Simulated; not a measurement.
A first try at the interaction energy of a dimer with the counterpoise correction of BrHSSi, SMILES S[Si]Br, using the program, Python API.

Script `dimer_brhssi.py`:
```python
"""Interaction energy of two BrHSSi molecules, with the counterpoise correction."""

import dft as az

BASIS_SET = "def-2SVP"
LEVEL = "MP2"

FIRST = [
    ("S", (-0.1885, 0.9899, -0.6086)),
    ("Si", (-0.1923, -0.8395, 0.4266)),
    ("Br", (1.8443, -1.1849, 1.1274)),
    ("H", (-1.4636, 1.0346, -0.9455)),
]
SECOND = [
    ("S", (-4.1188, -0.7639, -1.0472)),
    ("Si", (-4.2511, 0.7406, -2.5091)),
    ("Br", (-4.3778, 2.6478, -1.4581)),
    ("H", (-4.0482, -1.8141, -1.8431)),
]

def energy(atoms, ghosts=()):
    molecule = az.Crystal.molecule()
    for symbol, xyz in atoms:
        molecule = molecule.atom(symbol, xyz)
    calc = (
        molecule.calculation()
        .basis(gaussian=BASIS_SET)
        .correlation(LEVEL)
    )
    deck = calc.input()
    if ghosts:
        deck = deck.set(az.key.basis.gaussian.ghost_atoms, [{"symbol": s, "position_ang": list(xyz)} for s, xyz in ghosts])
    return az.Session.from_dict(deck).plan().execute().report["free_energy_ev"]

# monomers in their own basis and in the basis of the dimer
both = energy(FIRST + SECOND)
alone = energy(FIRST) + energy(SECOND)
ghosted = energy(FIRST, SECOND) + energy(SECOND, FIRST)
print(f"dimer {both:.6f} eV")
print(f"interaction, uncorrected   {(both - alone):8.3f} eV")
print(f"interaction, counterpoise  {(both - ghosted):8.3f} eV")
print(f"basis-set superposition    {(alone - ghosted):8.3f} eV")
```

Output of `python dimer_brhssi.py`:
```text
Traceback (most recent call last):
  File "dimer_brhssi.py", line 36, in <module>
    both = energy(FIRST + SECOND)
  File "dimer_brhssi.py", line 33, in energy
    return az.Session.from_dict(deck).plan().execute().report["free_energy_ev"]
           ~~~~~~~~~~~~~~~~~~~~^^^^^^
dft.GaussianBasisError: pseudopotentials/gaussian/def-2svp.bse can't be read: No such file or directory (os error 2)
```

Find the fault and give the corrected script.

The fault: the library has no basis set of that name. The correction:

```diff
--- before
+++ after
@@ -4,3 +4,3 @@
 
-BASIS_SET = "def-2SVP"
+BASIS_SET = "def2-SVP"
 LEVEL = "MP2"
```

After the fix:

```console
$ python dimer_brhssi.py
dimer -177386.081546 eV
interaction, uncorrected     -0.076 eV
interaction, counterpoise    -0.003 eV
basis-set superposition       0.073 eV
```

Notes:
- Total energies depend on the basis set; only differences at equal settings carry meaning.
- The dimer is a generated trial pose of unrelaxed monomers, not a minimum, so the figure is no binding energy, and the basis set is small.
- It ran for 23 s on 1 thread of Arm Neoverse V1 (shared host), peak memory 0.61 GiB.
